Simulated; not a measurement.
# Mg3AgC6N6: a trial structure relaxed, part 2 of 3

The task: take a trial cell of Mg3AgC6N6 to zero force and stress.

DFT PBE, scalar-relativistic, plane waves, PAW.

**4. Rough relaxation on the coarse mesh**

Contents of input.yaml:

```yaml
crystal:
  lattice:
    - [0.0, 5.267, 5.267]
    - [5.267, 0.0, 5.267]
    - [5.267, 5.267, 0.0]
  atoms:
    - { symbol: Mg, position: [0.5, 0.5, 0.5] }
    - { symbol: Mg, position: [0.25, 0.25, 0.25] }
    - { symbol: Mg, position: [0.75, 0.75, 0.75] }
    - { symbol: Ag, position: [0.0, 0.0, 0.0], spin: 1.0 }
    - { symbol: C, position: [0.80805012, 0.19194988, 0.19194988] }
    - { symbol: C, position: [0.19194988, 0.80805012, 0.19194988] }
    - { symbol: C, position: [0.19194988, 0.19194988, 0.80805012] }
    - { symbol: C, position: [0.19194988, 0.80805012, 0.80805012] }
    - { symbol: C, position: [0.80805012, 0.19194988, 0.80805012] }
    - { symbol: C, position: [0.80805012, 0.80805012, 0.19194988] }
    - { symbol: "N", position: [0.6969812, 0.3030188, 0.3030188] }
    - { symbol: "N", position: [0.3030188, 0.6969812, 0.3030188] }
    - { symbol: "N", position: [0.3030188, 0.3030188, 0.6969812] }
    - { symbol: "N", position: [0.3030188, 0.6969812, 0.6969812] }
    - { symbol: "N", position: [0.6969812, 0.3030188, 0.6969812] }
    - { symbol: "N", position: [0.6969812, 0.6969812, 0.3030188] }
basis:
  ecutwfc: 420
kpoints:
  mp_grid: { grid: [4, 4, 4] }
hamiltonian:
  xc: pbe
scf:
  occupations: { method: gaussian, width: 0.1 }
  lower_state_search: "off"
output:
  forces: true
  stress: true
  eigenvalues: true
  populations: true
magnetization:
  spin_polarized: true
relax:
  adjacent_minimum: "off"
  f_tol: 0.04
  max_steps: 70
  cell: { stress_tol: 0.4 }
```

Started as:

```sh
dft run input.yaml --threads 1 --pin off --max-ram 2560MiB --backend cpu --events-out ev --progress --plain --runs-dir out
```

The program printed:

```text
Warning: RAYON_NUM_THREADS=1 ignored (pool sized by the plan → 1); use --threads N
Engine: dft, x86_64-unknown-linux-gnu
Pseudopotentials: kind: paw
Pseudopotential: Mg, paw, valence charge 10, recommended cutoff 420 eV (normal), Mg.paw
Pseudopotential: Ag, paw, valence charge 19, recommended cutoff 420 eV (normal), Ag.paw
Pseudopotential: C, paw, valence charge 4, recommended cutoff 420 eV (normal), C.paw
Pseudopotential: N, paw, valence charge 5, recommended cutoff 420 eV (normal), N.paw
Functional definition: PBE
  parameter kappa = 0.804
  parameter beta = 0.06672455060314922
  exchange = pbe_x(kappa = kappa, mu = beta*pi^2/3)
  correlation = pbe_c(beta = beta)
Crystal: 16 atoms, lattice volume = 292.227 Å³
Basis set: ecut = 420 eV, 5769 PW (Γ), exchange–correlation on 100×100×100 points (8 copies of the dense FFT grid, shifted against one another)
Bands: 68, of which v1, the nominal top of the filled ones, is band 52 counted from 1 (51 counted from 0)
Symmetry: 48 space group operations
Space group: Fm-3m (ITA 225), of the structure as read, at distance tolerance 6.6e-5 Å
Magnetic group: BNS 225.116 (UNI 1618), of the structure as read, at distance tolerance 6.6e-5 Å
k-points: 8 of 64
Non-local potential: Mg, projectors of the file, l = 0: 3, l = 1: 2, l = 2: 1
Non-local potential: Ag, projectors of the file, l = 0: 3, l = 1: 2, l = 2: 2, l = 3: 1
Non-local potential: C, projectors of the file, l = 0: 2, l = 1: 2, l = 2: 1
Non-local potential: N, projectors of the file, l = 0: 2, l = 1: 2, l = 2: 1
PAW form: soft (Blöchl's): semilocal exchange-correlation on the pseudo side does not see the compensation charge
PAW one-centre angular grid: Mg, 110 points (default); XC on 64 Gauss nodes
PAW one-centre angular grid: Ag, 590 points (default); XC on 64 Gauss nodes
PAW one-centre angular grid: C, 110 points (default); XC on 64 Gauss nodes
PAW one-centre angular grid: N, 110 points (default); XC on 64 Gauss nodes
Starting moments: Σ|m| = 1 μB on 1 of 16 sites
Initial wavefunctions: pseudopotential atomic-orbital guess
Functional: x = pbe(κ = 0.804, μ = 0.2195149727645171), c = pbe(β = 0.06672455060314922)
SCF iter   1: F=—  HF=-17166.377742 eV  |F-HF|=—  |Δ(HF+E_count)|=         —  Δρ=4.95e-2 (↑4.80e-2 ↓4.95e-2)  dr2=2.67e1  dr2_m=4.87e-1  M=0.330 μB ∫|m|=0.369 μB  β_m=0.30  ethr=3.10e-3  ⟨swp⟩=5.8  Hψ=4328  notcnv=0
preconditioner: auto → Kerker (q_TF=auto, 2.293 Å⁻¹)  [metal: Δε(μ)=0.014 eV  Ē_g=9.094 eV  σ=0.100 eV  W_gap=0.08  n_scr=58 (ndim 8)  ℏωp=16.7 eV  f_vac=0.039  D(μ)=14.48/eV (n_scr^D=136)]
spin=Collinear: Kerker preconditioning applied to the charge; magnetization (m = ρ↑ − ρ↓) channel mixes plain (no charge-response kernel on spin).
SCF iter   2: F=—  HF=-17163.394194 eV  |F-HF|=—  |Δ(HF+E_count)|=    2.98e0  Δρ=3.79e-2 (↑3.79e-2 ↓3.40e-2)  dr2=1.41e1  dr2_m=8.70e-2  M=1.006 μB ∫|m|=1.030 μB  β_m=0.30  ethr=3.10e-3  ⟨swp⟩=2.6  Hψ=1858  notcnv=0  defer=140
SCF iter   3: F=—  HF=-17161.940117 eV  |F-HF|=—  |Δ(HF+E_count)|=    1.45e0  Δρ=2.88e-2 (↑2.62e-2 ↓2.88e-2)  dr2=1.13e1  dr2_m=1.21e-1  M=0.706 μB ∫|m|=0.753 μB  β_m=0.30  ethr=3.10e-3  ⟨swp⟩=2.4  Hψ=1722  notcnv=0  defer=140
SCF iter   4: F=—  HF=-17160.377520 eV  |F-HF|=—  |Δ(HF+E_count)|=    1.56e0  Δρ=1.17e-2 (↑6.07e-3 ↓1.17e-2)  dr2=1.12e0  dr2_m=5.75e-2  M=1.314 μB ∫|m|=1.355 μB  β_m=0.30  ethr=3.10e-3  ⟨swp⟩=2.5  Hψ=1953  notcnv=0  defer=139
SCF iter   5: F=—  HF=-17160.416544 eV  |F-HF|=—  |Δ(HF+E_count)|=   3.90e-2  Δρ=1.20e-2 (↑1.20e-2 ↓5.84e-3)  dr2=7.02e-1  dr2_m=1.43e-1  M=1.866 μB ∫|m|=1.928 μB  β_m=1.00  ethr=1.09e-3  ⟨swp⟩=2.8  Hψ=1681  notcnv=0  defer=139
SCF iter   6: F=—  HF=-17160.392879 eV  |F-HF|=—  |Δ(HF+E_count)|=   2.37e-2  Δρ=4.51e-3 (↑4.51e-3 ↓1.83e-3)  dr2=1.71e-1  dr2_m=1.50e-2  M=2.134 μB ∫|m|=2.329 μB  β_m=1.00  ethr=6.81e-4  ⟨swp⟩=2.6  Hψ=1835  notcnv=0  defer=135
SCF iter   7: F=—  HF=-17160.405508 eV  |F-HF|=—  |Δ(HF+E_count)|=   1.26e-2  Δρ=2.23e-3 (↑2.23e-3 ↓1.99e-3)  dr2=9.03e-2  dr2_m=3.28e-3  M=2.404 μB ∫|m|=2.665 μB  β_m=0.30  ethr=1.66e-4  ⟨swp⟩=1.4  Hψ=1045  notcnv=0  defer=135
Mixer restart at iter 7: flushing history
spin-set hold released at iteration 7 (site moments contracting): the magnetisation degrees of freedom join the quasi-Newton model from the next iteration; the mixer history was flushed
SCF iter   8: F=—  HF=-17160.412262 eV  |F-HF|=—  |Δ(HF+E_count)|=   6.75e-3  Δρ=1.89e-3 (↑1.81e-3 ↓1.89e-3)  dr2=5.96e-2  dr2_m=4.63e-3  M=2.583 μB ∫|m|=2.840 μB  β_m=0.61  ethr=8.77e-5  ⟨swp⟩=1.0  Hψ=993  notcnv=0  defer=135
SCF iter   9: F=—  HF=-17160.471279 eV  |F-HF|=—  |Δ(HF+E_count)|=   5.90e-2  Δρ=1.05e-3 (↑7.38e-4 ↓1.05e-3)  dr2=1.65e-2  dr2_m=1.08e-3  M=2.997 μB ∫|m|=3.260 μB  β_m=0.69  ethr=5.78e-5  ⟨swp⟩=2.4  Hψ=1492  notcnv=0  defer=135
SCF iter  10: F=—  HF=-17160.474363 eV  |F-HF|=—  |Δ(HF+E_count)|=   3.08e-3  Δρ=6.40e-4 (↑6.40e-4 ↓4.54e-4)  dr2=4.87e-3  dr2_m=3.98e-4  M=2.999 μB ∫|m|=3.281 μB  β_m=0.73  ethr=1.60e-5  ⟨swp⟩=2.1  Hψ=1672  notcnv=0  defer=137
SCF iter  11: F=—  HF=-17160.475120 eV  |F-HF|=—  |Δ(HF+E_count)|=   7.58e-4  Δρ=3.48e-4 (↑3.48e-4 ↓2.27e-4)  dr2=2.42e-3  dr2_m=9.23e-5  M=2.997 μB ∫|m|=3.278 μB  β_m=0.86  ethr=4.73e-6  ⟨swp⟩=2.1  Hψ=1264  notcnv=0  defer=137
SCF iter  12: F=—  HF=-17160.475510 eV  |F-HF|=—  |Δ(HF+E_count)|=   3.89e-4  Δρ=2.76e-4 (↑1.84e-4 ↓2.76e-4)  dr2=4.84e-4  dr2_m=2.26e-5  M=2.984 μB ∫|m|=3.265 μB  β_m=0.72  ethr=2.35e-6  ⟨swp⟩=2.0  Hψ=1471  notcnv=0  defer=137
SCF iter  13: F=—  HF=-17160.475478 eV  |F-HF|=—  |Δ(HF+E_count)|=   3.18e-5  Δρ=1.07e-4 (↑1.07e-4 ↓4.86e-5)  dr2=1.05e-4  dr2_m=1.15e-5  M=2.978 μB ∫|m|=3.259 μB  β_m=0.86  ethr=4.70e-7  ⟨swp⟩=2.0  Hψ=1519  notcnv=0  defer=137
SCF iter  14: F=—  HF=-17160.475447 eV  |F-HF|=—  |Δ(HF+E_count)|=   3.06e-5  Δρ=7.18e-5 (↑7.18e-5 ↓5.99e-5)  dr2=2.06e-5  dr2_m=9.23e-6  M=2.981 μB ∫|m|=3.258 μB  β_m=0.86  ethr=1.02e-7  ⟨swp⟩=2.0  Hψ=1425  notcnv=0  defer=137
SCF iter  15: F=—  HF=-17160.475307 eV  |F-HF|=—  |Δ(HF+E_count)|=   1.40e-4  Δρ=2.72e-5 (↑2.72e-5 ↓1.58e-5)  dr2=6.27e-6  dr2_m=6.77e-7  M=2.982 μB ∫|m|=3.260 μB  β_m=0.93  ethr=2.00e-8  ⟨swp⟩=2.0  Hψ=1393  notcnv=0  defer=137
SCF iter  16: F=—  HF=-17160.475309 eV  |F-HF|=—  |Δ(HF+E_count)|=   2.22e-6  Δρ=5.69e-6 (↑5.69e-6 ↓4.71e-6)  dr2=4.29e-7  dr2_m=1.98e-8  M=2.982 μB ∫|m|=3.259 μB  β_m=0.89  ethr=6.09e-9  ⟨swp⟩=2.0  Hψ=1432  notcnv=0  defer=137
iter 17 did not close the SCF: its close was put off until two iterations running show no level that it waits for move by more than its bar (scf_convergence_deferred on its scf_iter line)
SCF iter  17: F=-17160.475309 eV  HF=-17160.475309 eV  |F-HF|=4.68e-8  |Δ(HF+E_count)|=   8.74e-8  Δρ=2.13e-6 (↑2.03e-6 ↓2.13e-6)  dr2=9.73e-8  dr2_m=1.00e-9  M=2.981 μB ∫|m|=3.259 μB  β_m=0.95  ethr=9.71e-11  ⟨swp⟩=9.8  Hψ=5416  notcnv=0
iter 18 did not close the SCF: its close was put off until two iterations running show no level that it waits for move by more than its bar (scf_convergence_deferred on its scf_iter line)
SCF iter  18: F=-17160.475309 eV  HF=-17160.475309 eV  |F-HF|=4.22e-9  |Δ(HF+E_count)|=   1.06e-8  Δρ=6.00e-7 (↑6.00e-7 ↓5.19e-7)  dr2=5.98e-9  dr2_m=1.76e-10  M=2.982 μB ∫|m|=3.259 μB  β_m=0.97  ethr=9.44e-11  ⟨swp⟩=2.3  Hψ=3073  notcnv=0
SCF iter  19: F=-17160.475309 eV  HF=-17160.475309 eV  |F-HF|=7.68e-10  |Δ(HF+E_count)|=   5.48e-9  Δρ=2.45e-7 (↑2.45e-7 ↓1.86e-7)  dr2=5.72e-10  dr2_m=3.24e-11  M=2.982 μB ∫|m|=3.259 μB  ethr=5.81e-12  ⟨swp⟩=1.0  Hψ=2725  notcnv=0
SCF 1 converged in 19 iterations: F = -17160.475309 eV  dr2 = 5.72e-10
relax step   1: F+E_penalty+E_count = -17160.47530950 eV  Δ(F+E_penalty+E_count) = +0.000e0 eV  max|allowed force component| = 3.010e0 eV/Å  Δτ_max = 0.0000 Å  P = +7.969 GPa  Ω = 292.227 Å³  (19 SCF iters, dr2 threshold 1.00e-7 eV, accepted)
[... from here on, the SCF cycles and remarks between the steps are left out ...]
relax step   2: F+E_penalty+E_count = -17161.92026700 eV  Δ(F+E_penalty+E_count) = -1.445e0 eV  max|allowed force component| = 4.204e-1 eV/Å  Δτ_max = 0.0709 Å  P = +2.610 GPa  Ω = 321.715 Å³  energy of the carried Pulay correction = -5.227e-2 eV  (13 SCF iters, dr2 threshold 1.60e-6 eV, accepted)
relax step   3: F+E_penalty+E_count = -17162.07053298 eV  Δ(F+E_penalty+E_count) = -1.503e-1 eV  max|allowed force component| = 1.232e-1 eV/Å  Δτ_max = 0.0157 Å  P = +0.738 GPa  Ω = 336.151 Å³  energy of the carried Pulay correction = -7.608e-2 eV  (13 SCF iters, dr2 threshold 1.60e-6 eV, accepted)
relax step   4: F+E_penalty+E_count = -17162.05899422 eV  Δ(F+E_penalty+E_count) = +1.154e-2 eV  max|allowed force component| = 9.983e-1 eV/Å  Δτ_max = 0.0234 Å  P = -0.446 GPa  Ω = 338.696 Å³  energy of the carried Pulay correction = -8.016e-2 eV  (9 SCF iters, dr2 threshold 1.36e-6 eV, rejected (line search))
relax step   5: F+E_penalty+E_count = -17162.08397332 eV  Δ(F+E_penalty+E_count) = -1.344e-2 eV  max|allowed force component| = 6.158e-2 eV/Å  Δτ_max = 0.0094 Å  P = +0.394 GPa  Ω = 338.895 Å³  energy of the carried Pulay correction = -8.048e-2 eV  (14 SCF iters, accepted)
relax step   6: F+E_penalty+E_count = -17162.08544968 eV  Δ(F+E_penalty+E_count) = -1.476e-3 eV  max|allowed force component| = 3.992e-3 eV/Å  Δτ_max = 0.0087 Å  P = +0.020 GPa  Ω = 342.114 Å³  energy of the carried Pulay correction = -8.560e-2 eV  (11 SCF iters, dr2 threshold 2.37e-7 eV, accepted)
relax step   7: F+E_penalty+E_count = -17162.26819801 eV  Δ(F+E_penalty+E_count) = -1.827e-1 eV  max|allowed force component| = 1.368e-2 eV/Å  Δτ_max = 0.0000 Å  P = +0.710 GPa  Ω = 342.114 Å³  stress off target by 7.10e-1 GPa  SCF on the basis re-selected at this cell (its energy is not comparable with the rows above)  (11 SCF iters)
relax step   8: F+E_penalty+E_count = -17162.27357392 eV  Δ(F+E_penalty+E_count) = -5.376e-3 eV  max|allowed force component| = 1.171e-2 eV/Å  Δτ_max = 0.0041 Å  P = +0.110 GPa  Ω = 348.322 Å³  energy of the carried Pulay correction = -1.069e-2 eV  (10 SCF iters, dr2 threshold 1.26e-6 eV, accepted)
relax step   9: F+E_penalty+E_count = -17162.28477162 eV  Δ(F+E_penalty+E_count) = -1.120e-2 eV  max|allowed force component| = 1.240e-2 eV/Å  Δτ_max = 0.0000 Å  P = +0.120 GPa  Ω = 348.322 Å³  stress off target by 1.20e-1 GPa  SCF on the basis re-selected at this cell (its energy is not comparable with the rows above)  (7 SCF iters)
basis re-selected at this cell: Δ(F+E_penalty+E_count) = -1.120e-2 eV, ΔP = +0.011 GPa vs the last step (what re-selecting the basis moved, of the pressure what is left beyond the Pulay correction that the steps carried, after the strain that the cell walked since its last selection, with what the two solves' SCF thresholds leave and, on support functions, any second-order correction that the steps lacked; it is no measure of the basis error at this ecutwfc). This SCF's stress stands 1.20e-1 GPa from its target on what of the cell is left free (relax.cell.stress_tol is 4.00e-1 GPa) and its largest allowed force component is 1.24e-2 eV/Å (relax.f_tol is 4.00e-2 eV/Å): within both
SCF converged after 7 iterations
Magnetization: 3.0000 μB (53.0000 up, 50.0000 down)
Absolute magnetization: 3.1521 μB (∫|ρ↑−ρ↓|, with the PAW one-centre terms)
Spin contamination: 0.0054 ħ² per cell (⟨S²⟩ above its minimum at these occupations)
Per-site moments (μB) at R_I (Å): [(0.0027526518344639485, 0.8895549800205618), (0.5302389460577228, 1.643663915346716), (0.5302389460577229, 1.643663915346716), (0.587245364589172, 0.9319394018726729), (0.050598569323916, 0.4821079577509378), (0.050598569323916064, 0.4821079577509378), (0.05059856932391601, 0.4821079577509376), (0.05059856932391605, 0.4821079577509385), (0.05059856932391613, 0.4821079577509385), (0.050598569323916105, 0.4821079577509385), (0.00943230295465989, 0.4821079577509378), (0.009432302954659907, 0.4821079577509378), (0.009432302954659837, 0.4821079577509376), (0.009432302954659839, 0.4821079577509385), (0.009432302954659869, 0.4821079577509385), (0.009432302954659851, 0.4821079577509385)]
Free energy (F): -17162.284772 eV
Harris-Foulkes:  -17162.284772 eV  (|F-HF|=2.03e-9)
Internal energy: -17162.228668 eV  (E = F + TS)
E sigma→0 (E₀):  -17162.256720 eV
Entropy (-TS):   -0.056104 eV (-3.506 meV/atom)
Fermi energy:    1.677726 eV
--- Per-component energies (eV) ---
  E_band       = -2053.383322
  E_kinetic    = 2022.320253
  E_local      = -13744.207982  (includes V_loc(G=0)·N_el)
  E_nonlocal   = 823.997440
  E_hartree    = 5311.051454
  E_xc         = -894.992465
  E_vxc        = -1126.353360  (∫ρ·V_xc dr)
  E_paw        = -6138.134466  (= ΣΔE_a)
  E_vpaw       = -651.238252  (= ΣTr[D̂ρ^β])
  E_aug_tail   = 0.000932  (compensation charges beyond the density's cutoff)
  E_ewald      = -4542.263833
  E_smearing   = -0.056104  (= −TS)
  E_closure    = -0.000000  (closes the sum)
  Σ components = -17162.284772   (vs F -17162.284772, Δ=0.00e0)
--- Forces (eV/Å), atoms counted from 1 ---
  atom   1  Mg     0.00000000    -0.00000000     0.00000000
  atom   2  Mg     0.00000000     0.00000000     0.00000000
  atom   3  Mg    -0.00000000    -0.00000000    -0.00000000
  atom   4  Ag    -0.00000000     0.00000000    -0.00000000
  atom   5  C      0.00827206     0.00000000     0.00000000
  atom   6  C      0.00000000     0.00827206    -0.00000000
  atom   7  C     -0.00000000    -0.00000000     0.00827206
  atom   8  C     -0.00827206    -0.00000000    -0.00000000
  atom   9  C     -0.00000000    -0.00827206    -0.00000000
  atom  10  C      0.00000000     0.00000000    -0.00827206
  atom  11  N     -0.01239686     0.00000000     0.00000000
  atom  12  N      0.00000000    -0.01239686    -0.00000000
  atom  13  N      0.00000000    -0.00000000    -0.01239686
  atom  14  N      0.01239686    -0.00000000    -0.00000000
  atom  15  N     -0.00000000     0.01239686    -0.00000000
  atom  16  N     -0.00000000     0.00000000     0.01239686
  max |Σ_I F_I| component: 3.27e-17 eV/Å
--- Stress (GPa, compression-positive) ---
        0.120108       0.000000       0.000000
        0.000000       0.120108      -0.000000
        0.000000      -0.000000       0.120108
  P = ⅓ Tr σ = 0.1201 GPa (1.201 kbar)
--- Band table (eV; the first three rows and the last of 16) ---
  k-point 0 ↑: bands = ["-91.1988", "-75.5489", "-75.5489", "-72.4667", "-54.6300", "-54.6300", "-54.6300", "-42.3148", "-42.3148", "-42.3148", "-42.3147", "-42.3147", "-42.3147", "-39.2233", "-39.2233", "-39.2233", "-16.2119", "-16.0712", "-16.0712", "-16.0712", "-16.0175", "-16.0175", "-6.6441", "-5.5360", "-5.5360", "-5.0678", "-5.0678", "-5.0678", "-4.5018", "-3.6143", "-3.6143", "-3.6143", "-3.3243", "-3.3243", "-2.3509", "-2.3509", "-2.3509", "-2.3163", "-2.3163", "-2.3163", "-2.1478", "-2.1478", "-2.1478", "-2.0982", "-2.0982", "-2.0982", "-1.7263", "-1.7263", "-1.7263", "0.4732", "0.8551", "1.2118", "1.2118", "4.4790", "4.4790", "4.4790", "5.2427", "5.2427", "5.2427", "5.4735", "5.4735", "5.4735", "5.9068", "5.9068", "5.9068", "6.3894", "6.3894", "6.3894"]
[... 3 lines left out ...]
--- Relaxed structure (7 steps of the walk, 6 accepted, 2 SCFs on fresh bases) ---
  F+E_penalty+E_count = -17162.28477162 eV   max|allowed force component| = 1.240e-2 eV/Å   (the final SCF, on the basis selected at the relaxed cell)
  cell:  # Å, volume = 348.3218 Å³
    - [-3.8215287728646203e-34, 5.5844905203495125, 5.5844905203495125]
    - [5.5844905203495125, -2.1257257717807015e-34, 5.5844905203495125]
    - [5.5844905203495125, 5.5844905203495125, 6.377176559920886e-34]
  atoms:
    - { symbol: Mg, position: [0.5, 0.5, 0.5] }
    - { symbol: Mg, position: [0.25, 0.25, 0.25] }
    - { symbol: Mg, position: [0.75, 0.75, 0.75] }
    - { symbol: Ag, position: [8.941528738815374e-20, -1.9941538913906996e-20, -9.070183828582449e-20] }
    - { symbol: C, position: [0.7977212937679545, 0.20227870623204547, 0.20227870623204547] }
    - { symbol: C, position: [0.20227870623204547, 0.7977212937679545, 0.20227870623204547] }
    - { symbol: C, position: [0.20227870623204547, 0.20227870623204547, 0.7977212937679545] }
    - { symbol: C, position: [0.20227870623204558, 0.7977212937679544, 0.7977212937679545] }
    - { symbol: C, position: [0.7977212937679544, 0.20227870623204558, 0.7977212937679545] }
    - { symbol: C, position: [0.7977212937679544, 0.7977212937679544, 0.20227870623204558] }
    - { symbol: N, position: [0.693079110207443, 0.3069208897925567, 0.3069208897925568] }
    - { symbol: N, position: [0.3069208897925567, 0.693079110207443, 0.3069208897925568] }
    - { symbol: N, position: [0.3069208897925567, 0.3069208897925567, 0.693079110207443] }
    - { symbol: N, position: [0.3069208897925567, 0.693079110207443, 0.693079110207443] }
    - { symbol: N, position: [0.693079110207443, 0.3069208897925567, 0.693079110207443] }
    - { symbol: N, position: [0.693079110207443, 0.693079110207443, 0.3069208897925567] }
--- Löwdin populations: 16 sites ---
  site symbol       q [e]    m [muB]
     0     Mg      8.4929     0.0048
     1     Mg      9.2783     0.6962
     2     Mg      9.2783     0.6962
     3     Ag     17.9159     0.4755
     4      C      4.1784     0.1830
     5      C      4.1784     0.1830
     6      C      4.1784     0.1830
     7      C      4.1784     0.1830
     8      C      4.1784     0.1830
     9      C      4.1784     0.1830
    10      N      5.3627    -0.0046
    11      N      5.3627    -0.0046
    12      N      5.3627    -0.0046
    13      N      5.3627    -0.0046
    14      N      5.3627    -0.0046
    15      N      5.3627    -0.0046
  spilling = 0.007649 (of n_electrons = 103.000000)
```

Wall time 92 s (1 thread of AMD EPYC 9R45 (Zen 5), shared host); peak memory 0.87 GiB.

The steps of the relaxation:

| step | energy from step 1 (eV/cell) | largest force component (eV/Å) | pressure (GPa) | volume (Å³) |
| --- | --- | --- | --- | --- |
| 1 | 0.0000 | 3.0104 | 7.97 | 292.23 |
| 2 | -1.4450 | 0.4204 | 2.61 | 321.71 |
| 3 | -1.5952 | 0.1232 | 0.74 | 336.15 |
| 4 | -1.5837 | 0.9983 | -0.45 | 338.70 |
| 5 | -1.6087 | 0.0616 | 0.39 | 338.89 |
| 6 | -1.6101 | 0.0040 | 0.02 | 342.11 |
| 7 | -1.7929 | 0.0137 | 0.71 | 342.11 |
| 8 | -1.7983 | 0.0117 | 0.11 | 348.32 |
| 9 | -1.8095 | 0.0124 | 0.12 | 348.32 |

Step 1 is the start. Steps 7, 9 each repeat the geometry before them on a plane-wave basis chosen anew, so the energy can jump there without any move. Step 4 was tried and not accepted.

|  | before | after | change |
| --- | --- | --- | --- |
| a (Å) | 7.449 | 7.898 | +6.0 % |
| b (Å) | 7.449 | 7.898 | +6.0 % |
| c (Å) | 7.449 | 7.898 | +6.0 % |
| volume (Å³/atom) | 18.26 | 21.77 | +19.2 % |
| shortest distance (Å) | 1.170 | 1.169 | -0.1 % |
| space group (0.01 Å) | Fm-3m | Fm-3m | same |

The run keeps the 48 symmetry operations of the start, so it could not have lowered the symmetry.

By site:

| atom | moment in the atom's sphere (μB) | Löwdin electrons |
| --- | --- | --- |
| Mg1 | 0.00 | 8.49 |
| Mg2 | 0.53 | 9.28 |
| Mg3 | 0.53 | 9.28 |
| Ag4 | 0.59 | 17.92 |
| C5 | 0.05 | 4.18 |
| C6 | 0.05 | 4.18 |
| C7 | 0.05 | 4.18 |
| C8 | 0.05 | 4.18 |
| C9 | 0.05 | 4.18 |
| C10 | 0.05 | 4.18 |
| N11 | 0.01 | 5.36 |
| N12 | 0.01 | 5.36 |
| N13 | 0.01 | 5.36 |
| N14 | 0.01 | 5.36 |
| N15 | 0.01 | 5.36 |
| N16 | 0.01 | 5.36 |

The Löwdin counts miss 0.79 of the 103 electrons, which the atomic orbitals do not span, so they are no charges.

[end of part 2 of 3]
